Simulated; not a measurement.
# Cs2B3: from a guess to a relaxed structure, part 3 of 3

Aim: relax a trial structure of Cs2B3 and see where it ends.

DFT PBE, scalar-relativistic, plane waves, PAW.

### 4 Full relaxation

The end of the coarse run is made exact in the group found at a tolerance of 0.06 Å and reduced to its primitive cell.

input.yaml reads:

```yaml
crystal:
  lattice:
    - [6.5140501027, 0.0, 0.0]
    - [-3.2570250514, 5.6413328705, 0.0]
    - [0.0, 0.0, 7.3116171457]
  atoms:
    - { symbol: Cs, position: [0.3333333333, 0.6666666667, 0.0] }
    - { symbol: Cs, position: [0.6666666667, 0.3333333333, 0.0] }
    - { symbol: Cs, position: [0.0, 0.0, 0.5] }
    - { symbol: Cs, position: [0.0, 0.0, 0.0] }
    - { symbol: B, position: [0.5, 0.0, 0.6105901511] }
    - { symbol: B, position: [0.0, 0.5, 0.6105901511] }
    - { symbol: B, position: [0.5, 0.5, 0.6105901511] }
    - { symbol: B, position: [0.0, 0.5, 0.3894098489] }
    - { symbol: B, position: [0.5, 0.0, 0.3894098489] }
    - { symbol: B, position: [0.5, 0.5, 0.3894098489] }
basis:
  ecutwfc: 420
kpoints:
  mp_grid: { grid: [6, 6, 6] }
hamiltonian:
  xc: pbe
scf:
  occupations: { method: gaussian, width: 0.1 }
output:
  forces: true
  stress: true
  eigenvalues: true
relax:
  adjacent_minimum: "off"
  f_tol: 0.01
  max_steps: 80
  cell: { stress_tol: 0.05 }
```

The run is started by

```bash
dft run input.yaml --threads 1 --pin off --max-ram 2560MiB --backend cpu --events-out ev --progress --plain --runs-dir out
```

Log:

```text
Warning: RAYON_NUM_THREADS=1 ignored (pool sized by the plan → 1); use --threads N
Engine: dft, x86_64-unknown-linux-gnu
Pseudopotentials: kind: paw
Pseudopotential: Cs, paw, valence charge 9, recommended cutoff 420 eV (normal), Cs.paw
Pseudopotential: B, paw, valence charge 3, recommended cutoff 420 eV (normal), B.paw
Functional definition: PBE
  parameter kappa = 0.804
  parameter beta = 0.06672455060314922
  exchange = pbe_x(kappa = kappa, mu = beta*pi^2/3)
  correlation = pbe_c(beta = beta)
Crystal: 10 atoms, lattice volume = 268.687 Å³
Basis set: ecut = 420 eV, 5257 PW (Γ), exchange–correlation on 90×90×100 points (8 copies of the dense FFT grid, shifted against one another)
Bands: 37, of which v1, the nominal top of the filled ones, is band 27 counted from 1 (26 counted from 0)
Symmetry: 24 space group operations
Space group: P6/mmm (ITA 191), of the structure as read, at distance tolerance 6.5e-5 Å
k-points: 28 of 216
Non-local potential: Cs, projectors of the file, l = 0: 3, l = 1: 2, l = 2: 2, l = 3: 2
Non-local potential: B, projectors of the file, l = 0: 2, l = 1: 2, l = 2: 1
PAW form: soft (Blöchl's): semilocal exchange-correlation on the pseudo side does not see the compensation charge
PAW one-centre angular grid: Cs, 194 points (default); XC on 64 Gauss nodes
PAW one-centre angular grid: B, 110 points (default); XC on 64 Gauss nodes
Initial density: superposition of atomic densities (neutral atoms: chi_scale 0, normalization atom), corrected by the library's trained network
Initial wavefunctions: pseudopotential atomic-orbital guess
Functional: x = pbe(κ = 0.804, μ = 0.2195149727645171), c = pbe(β = 0.06672455060314922)
SCF iter   1: F=—  HF=-23602.174777 eV  |F-HF|=—  |Δ(HF+E_count)|=         —  Δρ=3.02e-3  dr2=4.82e-2  ethr=1.77e-3  ⟨swp⟩=11.8  Hψ=6749  notcnv=0
preconditioner: auto → Kerker (q_TF=auto, 2.088 Å⁻¹)  [metal: Δε(μ)=0.089 eV  Ē_g=8.118 eV  σ=0.100 eV  W_gap=0.46  n_scr=40 (ndim 8)  ℏωp=15.4 eV  f_vac=0.000  D(μ)=3.59/eV (n_scr^D=20)]
SCF iter   2: F=—  HF=-23602.177319 eV  |F-HF|=—  |Δ(HF+E_count)|=   2.54e-3  Δρ=1.88e-3  dr2=2.67e-2  ethr=8.93e-5  ⟨swp⟩=1.3  Hψ=1270  notcnv=0  defer=2
SCF iter   3: F=—  HF=-23602.175250 eV  |F-HF|=—  |Δ(HF+E_count)|=   2.07e-3  Δρ=5.40e-4  dr2=3.23e-3  ethr=4.95e-5  ⟨swp⟩=2.4  Hψ=1614  notcnv=0  defer=2
SCF iter   4: F=—  HF=-23602.174624 eV  |F-HF|=—  |Δ(HF+E_count)|=   6.25e-4  Δρ=1.39e-4  dr2=1.52e-4  ethr=5.97e-6  ⟨swp⟩=2.1  Hψ=1531  notcnv=0  defer=2
SCF iter   5: F=—  HF=-23602.174600 eV  |F-HF|=—  |Δ(HF+E_count)|=   2.46e-5  Δρ=5.23e-5  dr2=1.53e-5  ethr=2.81e-7  ⟨swp⟩=2.0  Hψ=1699  notcnv=0  defer=2
SCF iter   6: F=—  HF=-23602.174497 eV  |F-HF|=—  |Δ(HF+E_count)|=   1.02e-4  Δρ=1.22e-5  dr2=1.13e-6  ethr=2.84e-8  ⟨swp⟩=2.0  Hψ=1741  notcnv=0  defer=47
SCF iter   7: F=—  HF=-23602.174497 eV  |F-HF|=—  |Δ(HF+E_count)|=   8.34e-8  Δρ=3.89e-6  dr2=1.09e-7  ethr=2.08e-9  ⟨swp⟩=2.2  Hψ=1614  notcnv=0  defer=48
SCF iter   8: F=-23602.174497 eV  HF=-23602.174497 eV  |F-HF|=3.71e-9  |Δ(HF+E_count)|=   9.39e-9  Δρ=1.21e-6  dr2=1.10e-8  ethr=1.85e-10  ⟨swp⟩=13.7  Hψ=5177  notcnv=0
SCF 1 converged in 8 iterations: F = -23602.174497 eV  dr2 = 1.10e-8
relax step   1: F+E_penalty+E_count = -23602.17449748 eV  Δ(F+E_penalty+E_count) = +0.000e0 eV  max|allowed force component| = 5.869e-5 eV/Å  Δτ_max = 0.0000 Å  P = +0.242 GPa  Ω = 268.687 Å³  (8 SCF iters, dr2 threshold 1.00e-7 eV, accepted)
Crystal: 10 atoms, lattice volume = 271.887 Å³
Basis set: ecut = 420 eV, 5281 PW (Γ), exchange–correlation on 90×90×100 points (8 copies of the dense FFT grid, shifted against one another)
Initial density: handed on by an earlier stage of this run
Initial wavefunctions: those handed on with the density
iter 1 solved again at ethr=1.62e-6 eV; its pass at ethr=3.10e-3 eV (dr2=8.76e-4 eV) is discarded
SCF iter   1: F=—  HF=-23602.176246 eV  |F-HF|=—  |Δ(HF+E_count)|=         —  Δρ=4.97e-4  dr2=9.04e-4  ethr=1.62e-6  ⟨swp⟩=2.5  Hψ=5262  notcnv=0
preconditioner: auto → Kerker (q_TF=auto, 2.084 Å⁻¹)  [metal: Δε(μ)=0.082 eV  Ē_g=8.107 eV  σ=0.100 eV  W_gap=0.43  n_scr=40 (ndim 8)  ℏωp=15.3 eV  f_vac=0.000  D(μ)=3.79/eV (n_scr^D=20)]
SCF iter   2: F=—  HF=-23602.176113 eV  |F-HF|=—  |Δ(HF+E_count)|=   1.33e-4  Δρ=2.85e-4  dr2=4.31e-4  ethr=1.62e-6  ⟨swp⟩=1.0  Hψ=1036  notcnv=0
SCF iter   3: F=—  HF=-23602.176008 eV  |F-HF|=—  |Δ(HF+E_count)|=   1.05e-4  Δρ=6.34e-5  dr2=6.20e-5  ethr=7.98e-7  ⟨swp⟩=2.3  Hψ=1349  notcnv=0
SCF iter   4: F=—  HF=-23602.175881 eV  |F-HF|=—  |Δ(HF+E_count)|=   1.26e-4  Δρ=2.41e-5  dr2=7.27e-6  ethr=1.15e-7  ⟨swp⟩=2.1  Hψ=1426  notcnv=0
SCF iter   5: F=—  HF=-23602.175880 eV  |F-HF|=—  |Δ(HF+E_count)|=   1.60e-6  Δρ=9.58e-6  dr2=6.05e-7  ethr=1.35e-8  ⟨swp⟩=2.2  Hψ=1496  notcnv=0
SCF iter   6: F=-23602.175880 eV  HF=-23602.175880 eV  |F-HF|=1.59e-9  |Δ(HF+E_count)|=   2.68e-8  Δρ=2.70e-6  dr2=3.69e-8  ethr=4.05e-10  ⟨swp⟩=7.6  Hψ=4780  notcnv=0
SCF 2 converged in 6 iterations: F = -23602.175880 eV  dr2 = 3.69e-8
relax step   2: F+E_penalty+E_count = -23602.17587981 eV  Δ(F+E_penalty+E_count) = -1.382e-3 eV  max|allowed force component| = 2.280e-2 eV/Å  Δτ_max = 0.0037 Å  P = +0.008 GPa  Ω = 271.887 Å³  energy of the carried Pulay correction = -7.559e-4 eV  (6 SCF iters, dr2 threshold 2.19e-7 eV, accepted)
Crystal: 10 atoms, lattice volume = 272.433 Å³
iter 1 solved again at ethr=2.06e-7 eV; its pass at ethr=3.10e-3 eV (dr2=1.11e-4 eV) is discarded
SCF iter   1: F=—  HF=-23602.176462 eV  |F-HF|=—  |Δ(HF+E_count)|=         —  Δρ=1.70e-4  dr2=5.94e-5  ethr=2.06e-7  ⟨swp⟩=3.0  Hψ=5888  notcnv=0
preconditioner: auto → Kerker (q_TF=auto, 2.083 Å⁻¹)  [metal: Δε(μ)=0.083 eV  Ē_g=8.101 eV  σ=0.100 eV  W_gap=0.43  n_scr=40 (ndim 8)  ℏωp=15.3 eV  f_vac=0.000  D(μ)=3.79/eV (n_scr^D=20)]
SCF iter   2: F=—  HF=-23602.176469 eV  |F-HF|=—  |Δ(HF+E_count)|=   6.83e-6  Δρ=9.84e-5  dr2=2.46e-5  ethr=1.10e-7  ⟨swp⟩=1.0  Hψ=1036  notcnv=0
SCF iter   3: F=—  HF=-23602.176358 eV  |F-HF|=—  |Δ(HF+E_count)|=   1.11e-4  Δρ=1.51e-5  dr2=2.12e-6  ethr=4.56e-8  ⟨swp⟩=2.8  Hψ=1796  notcnv=0
SCF iter   4: F=—  HF=-23602.176357 eV  |F-HF|=—  |Δ(HF+E_count)|=   3.12e-8  Δρ=4.25e-6  dr2=1.89e-7  ethr=3.93e-9  ⟨swp⟩=2.2  Hψ=1438  notcnv=0
SCF iter   5: F=—  HF=-23602.176357 eV  |F-HF|=—  |Δ(HF+E_count)|=   3.68e-8  Δρ=1.78e-6  dr2=3.42e-8  ethr=3.50e-10  ⟨swp⟩=2.6  Hψ=1781  notcnv=0
SCF iter   6: F=-23602.176357 eV  HF=-23602.176357 eV  |F-HF|=9.09e-11  |Δ(HF+E_count)|=   6.44e-9  Δρ=6.01e-7  dr2=2.01e-9  ethr=6.02e-11  ⟨swp⟩=5.6  Hψ=4019  notcnv=0
SCF 3 converged in 6 iterations: F = -23602.176357 eV  dr2 = 2.01e-9
relax step   3: F+E_penalty+E_count = -23602.17635745 eV  Δ(F+E_penalty+E_count) = -4.776e-4 eV  max|allowed force component| = 2.458e-3 eV/Å  Δτ_max = 0.0017 Å  P = +0.003 GPa  Ω = 272.433 Å³  energy of the carried Pulay correction = -8.281e-4 eV  (6 SCF iters, dr2 threshold 3.25e-8 eV, accepted)
Initial wavefunctions: pseudopotential atomic-orbital guess (no wavefunctions were taken with the density)
iter 1 solved again at ethr=1.07e-7 eV; its pass at ethr=3.10e-3 eV (dr2=5.78e-5 eV) is discarded
SCF iter   1: F=—  HF=-23602.177313 eV  |F-HF|=—  |Δ(HF+E_count)|=         —  Δρ=1.13e-5  dr2=4.66e-8  ethr=1.07e-7  ⟨swp⟩=4.1  Hψ=9479  notcnv=0
SCF iter   2: F=—  HF=-23602.177205 eV  |F-HF|=—  |Δ(HF+E_count)|=   1.09e-4  Δρ=6.03e-6  dr2=1.25e-8  ethr=8.62e-11  ⟨swp⟩=3.2  Hψ=2433  notcnv=0
SCF iter   3: F=—  HF=-23602.177205 eV  |F-HF|=—  |Δ(HF+E_count)|=   2.12e-7  Δρ=8.56e-7  dr2=8.26e-10  ethr=2.32e-11  ⟨swp⟩=2.0  Hψ=1677  notcnv=0
SCF iter   4: F=—  HF=-23602.177205 eV  |F-HF|=—  |Δ(HF+E_count)|=   3.18e-9  Δρ=2.06e-7  dr2=2.04e-10  ethr=1.53e-12  ⟨swp⟩=2.0  Hψ=1699  notcnv=0
iter 5 did not close the SCF: its close was put off for the readings that it lacked (scf_convergence_deferred on its scf_iter line)
SCF iter   5: F=-23602.177205 eV  HF=-23602.177205 eV  |F-HF|=1.82e-11  |Δ(HF+E_count)|=  8.73e-11  Δρ=5.75e-8  dr2=3.28e-11  ethr=1.00e-12  ⟨swp⟩=2.0  Hψ=1297  notcnv=0
SCF iter   6: F=-23602.177205 eV  HF=-23602.177205 eV  |F-HF|=7.28e-12  |Δ(HF+E_count)|=  1.09e-11  Δρ=1.29e-8  dr2=2.54e-12  ethr=1.00e-12  ⟨swp⟩=6.4  Hψ=4768  notcnv=0
SCF 4 converged in 6 iterations: F = -23602.177205 eV  dr2 = 2.54e-12
relax step   4: F+E_penalty+E_count = -23602.17720483 eV  Δ(F+E_penalty+E_count) = -8.474e-4 eV  max|allowed force component| = 2.388e-3 eV/Å  Δτ_max = 0.0000 Å  P = +0.006 GPa  Ω = 272.433 Å³  stress off target by 6.63e-3 GPa  SCF on the basis re-selected at this cell (its energy is not comparable with the rows above)  (6 SCF iters)
basis re-selected at this cell: Δ(F+E_penalty+E_count) = -8.474e-4 eV, ΔP = +0.004 GPa vs the last step (what re-selecting the basis moved, of the pressure what is left beyond the Pulay correction that the steps carried, after the strain that the cell walked since its last selection, with what the two solves' SCF thresholds leave and, on support functions, any second-order correction that the steps lacked; it is no measure of the basis error at this ecutwfc). This SCF's stress stands 6.63e-3 GPa from its target on what of the cell is left free (relax.cell.stress_tol is 5.00e-2 GPa) and its largest allowed force component is 2.39e-3 eV/Å (relax.f_tol is 1.00e-2 eV/Å): within both
SCF converged after 6 iterations
Free energy (F): -23602.177205 eV
Harris-Foulkes:  -23602.177205 eV  (|F-HF|=7.28e-12)
Internal energy: -23602.158239 eV  (E = F + TS)
E sigma→0 (E₀):  -23602.167722 eV
Entropy (-TS):   -0.018966 eV (-1.897 meV/atom)
Fermi energy:    5.525912 eV
--- Per-component energies (eV) ---
  E_band       = -176.189269
  E_kinetic    = 810.048176
  E_local      = -1043.520160  (includes V_loc(G=0)·N_el)
  E_nonlocal   = 205.759884
  E_hartree    = 330.514431
  E_xc         = -872.358587
  E_vxc        = -711.263935  (∫ρ·V_xc dr)
  E_paw        = -20737.643503  (= ΣΔE_a)
  E_vpaw       = -98.242079  (= ΣTr[D̂ρ^β])
  E_aug_tail   = -0.000018  (compensation charges beyond the density's cutoff)
  E_ewald      = -2294.958463
  E_smearing   = -0.018966  (= −TS)
  E_closure    = 0.000000  (closes the sum)
  Σ components = -23602.177205   (vs F -23602.177205, Δ=0.00e0)
--- Forces (eV/Å), atoms counted from 1 ---
  atom   1  Cs     0.00000000     0.00000000     0.00000000
  atom   2  Cs    -0.00000000    -0.00000000    -0.00000000
  atom   3  Cs     0.00000000    -0.00000000     0.00000000
  atom   4  Cs    -0.00000000    -0.00000000    -0.00000000
  atom   5  B      0.00000000     0.00000000     0.00238804
  atom   6  B      0.00000000     0.00000000     0.00238804
  atom   7  B      0.00000000    -0.00000000     0.00238804
  atom   8  B     -0.00000000     0.00000000    -0.00238804
  atom   9  B      0.00000000     0.00000000    -0.00238804
  atom  10  B     -0.00000000    -0.00000000    -0.00238804
  max |Σ_I F_I| component: 1.78e-17 eV/Å
--- Stress (GPa, compression-positive) ---
        0.006630      -0.000000      -0.000000
        0.000000       0.006630      -0.000000
       -0.000000      -0.000000       0.005844
  P = ⅓ Tr σ = 0.0064 GPa (0.064 kbar)
--- Band table (eV; the first three rows and the last of 28) ---
  k-point 0: bands = ["-18.5446", "-17.0173", "-16.7718", "-15.7223", "-5.6596", "-5.6596", "-5.5461", "-4.6121", "-4.6121", "-3.7561", "-3.3072", "-3.2746", "-3.2746", "-2.7407", "-2.7083", "-2.7083", "-2.6572", "-1.3334", "-1.3334", "2.8827", "3.2150", "3.5586", "3.5586", "4.0508", "4.9954", "4.9954", "5.9392", "5.9392", "6.1717", "6.1717", "6.9021", "6.9410", "7.9199", "7.9296", "7.9296", "8.1171", "9.3126"]
  k-point 1: bands = ["-18.5440", "-17.0173", "-16.7718", "-15.7245", "-5.6585", "-5.6585", "-5.4902", "-4.6107", "-4.6107", "-3.8046", "-3.3105", "-3.2744", "-3.2744", "-2.7794", "-2.7125", "-2.7125", "-2.6357", "-1.3434", "-1.3434", "2.5789", "3.2767", "3.6530", "3.6530", "4.4189", "4.9482", "4.9482", "5.7853", "5.7853", "6.3487", "6.3487", "6.8884", "6.9050", "7.6531", "7.9275", "7.9275", "8.4101", "9.3102"]
  k-point 2: bands = ["-18.5427", "-17.0172", "-16.7718", "-15.7289", "-5.6562", "-5.6562", "-5.3668", "-4.6080", "-4.6080", "-3.8851", "-3.3171", "-3.2741", "-3.2741", "-2.9924", "-2.7210", "-2.7210", "-2.4773", "-1.3632", "-1.3632", "2.1676", "3.4117", "3.8846", "3.8846", "4.8735", "4.8735", "4.9943", "5.4440", "5.4440", "6.7381", "6.7699", "6.7699", "6.9113", "7.1876", "7.9234", "7.9234", "8.8017", "8.8017"]
  k-point 27: bands = ["-18.5253", "-16.9117", "-16.9117", "-15.7297", "-5.6476", "-5.6476", "-5.2607", "-4.7272", "-3.7972", "-3.7972", "-3.7615", "-3.7615", "-3.3732", "-3.0864", "-3.0640", "-3.0640", "-1.3808", "-1.2315", "-1.2315", "2.6551", "2.6551", "3.9929", "4.2328", "4.5932", "4.5932", "5.0631", "5.0631", "5.5735", "6.2949", "6.2949", "6.5806", "6.8718", "6.8718", "7.0107", "8.4172", "8.4172", "9.0896"]
--- Relaxed structure (3 steps of the walk, 3 accepted, 1 SCFs on fresh bases) ---
  F+E_penalty+E_count = -23602.17720483 eV   max|allowed force component| = 2.388e-3 eV/Å   (the final SCF, on the basis selected at the relaxed cell)
  cell:  # Å, volume = 272.4330 Å³
    - [6.5499909230265425, 2.9026759083602846e-11, 0.0]
    - [-3.2749954615384094, 5.672458533883956, 0.0]
    - [0.0, 0.0, 7.332425861614778]
  atoms:
    - { symbol: Cs, position: [0.3333333333333334, 0.6666666666666669, 1.1862789321490988e-20] }
    - { symbol: Cs, position: [0.666666666666667, 0.33333333333333337, 1.1862789321490988e-20] }
    - { symbol: Cs, position: [-2.3338474577661774e-35, -1.852785953653356e-35, 0.5000000000000001] }
    - { symbol: Cs, position: [-7.54030325805467e-37, 1.3869223069702043e-36, 1.1862789321490988e-20] }
    - { symbol: B, position: [0.5, 0.0, 0.6103214532658916] }
    - { symbol: B, position: [0.0, 0.5, 0.6103214532658916] }
    - { symbol: B, position: [0.5, 0.5000000000000001, 0.6103214532658916] }
    - { symbol: B, position: [0.0, 0.5, 0.38967854673410873] }
    - { symbol: B, position: [0.5, 0.0, 0.38967854673410873] }
    - { symbol: B, position: [0.5, 0.5000000000000001, 0.38967854673410873] }
```

It took 3.8 min on 1 thread of Intel Xeon at 2.50GHz (Skylake/Cascade Lake), shared host; peak memory 0.62 GiB.

The steps of the relaxation:

```
step  energy from step 1 (eV/cell)  largest force component (eV/Å)  pressure (GPa)  volume (Å³)
   1                        0.0000                          0.0001            0.24       268.69
   2                       -0.0014                          0.0228            0.01       271.89
   3                       -0.0019                          0.0025            0.00       272.43
   4                       -0.0027                          0.0024            0.01       272.43
```

Step 1 is the start. Step 4 repeats the geometry before it on a plane-wave basis chosen anew for that cell, so its energy need not be comparable with the rows above.

|  | before | after | change |
| --- | --- | --- | --- |
| a (Å) | 6.514 | 6.550 | +0.6 % |
| b (Å) | 6.514 | 6.550 | +0.6 % |
| c (Å) | 7.312 | 7.332 | +0.3 % |
| volume (Å³/atom) | 26.87 | 27.24 | +1.4 % |
| shortest distance (Å) | 1.617 | 1.618 | 0.0 % |
| space group (0.01 Å) | P6/mmm | P6/mmm | same |

Forces and stress were held to the start's 24 operations: a distortion of lower symmetry was not tested.

### 5 The same system, input altered

input.yaml reads:

```yaml
crystal:
  lattice:
    - [6.549990923, 0.0, 0.0]
    - [-3.2749954615, 5.6724585339, 0.0]
    - [0.0, 0.0, 7.3324258616]
  atoms:
    - { symbol: Cs, position: [0.3333333333, 0.6666666667, 0.0] }
    - { symbol: Cs, position: [0.6666666667, 0.3333333333, 0.0] }
    - { symbol: Cs, position: [0.0, 0.0, 0.5] }
    - { symbol: Cs, position: [0.0, 0.0, 0.0] }
    - { symbol: B, position: [0.5, 0.0, 0.6103214533] }
    - { symbol: B, position: [0.0, 0.5, 0.6103214533] }
    - { symbol: B, position: [0.5, 0.5, 0.6103214533] }
    - { symbol: B, position: [0.0, 0.5, 0.3896785467] }
    - { symbol: B, position: [0.5, 0.0, 0.3896785467] }
    - { symbol: B, position: [0.5, 0.5, 0.3896785467] }
basis:
  ecutwfc: 420
kpoints:
  mp_grid: { grid: [6, 6, 6] }
hamiltonian:
  xc: pbe
scf:
  occupations: { method: fermi_dirac, width: 0.3 }
  n_extra_bands: 0
  max_iter: 60
output:
  forces: true
  eigenvalues: true
  stress: true
```

The run is started by

```bash
dft run input.yaml --threads 1 --pin off --max-ram 2560MiB --backend cpu --events-out ev --progress --plain --runs-dir out
```

Log:

```text
Error: inconsistent input (scf.n_extra_bands, scf.occupations.method): n_bands = 27 leaves no empty band above the 27 bands per channel that the deck's 54 electrons occupy, and the occupations search for the Fermi level (a smearing at a finite width, or tetrahedra): a level found among occupied bands alone can fill a metal as an insulator; raise scf.n_extra_bands until at least 28 bands are solved (omitted, it auto-derives to 42) (see scf.n_extra_bands in the input reference)
```

It took 0.28 s on 1 thread of Intel Xeon at 2.50GHz (Skylake/Cascade Lake), shared host; peak memory 0.082 GiB.

### 6 Diagnosis

The run ended at the input check. Its message: «inconsistent input (scf.n_extra_bands, scf.occupations.method): n_bands = 27 leaves no empty band above the 27 bands per channel that the deck's 54 electrons occupy ...»

In the input, scf.occupations.method is fermi_dirac; scf.occupations.width is 0.3; scf.n_extra_bands is 0. Too few bands are solved: occupations with a smearing or a moment need empty bands above the filled ones.

What to do: delete scf.n_extra_bands (the default then holds) and set scf.occupations.method to gaussian and scf.occupations.width to 0.1.

### 7 Results

What follows sums up all 3 parts. Changes of volume or cell count from the first structure of part 1.

| quantity | value |
| --- | --- |
| symmetry at the end (tolerance 0.05 Å) | space group P6/mmm (No. 191) |
| conventional cell | a = 6.550 Å, b = 6.550 Å, c = 7.332 Å, α = 90.00°, β = 90.00°, γ = 120.00° |
| volume | 27.24 Å³/atom |
| energy over the elements | +1.64 eV/atom |
| gap on the mesh | none (metal) |

The space group P6/mmm (No. 191) is kept, and the volume per atom grows by 27.7 % from the first guess. The formation energy is positive, so the separate elements lie lower. No finished test with a distortion of lower symmetry is shown, so the end may be a saddle point.
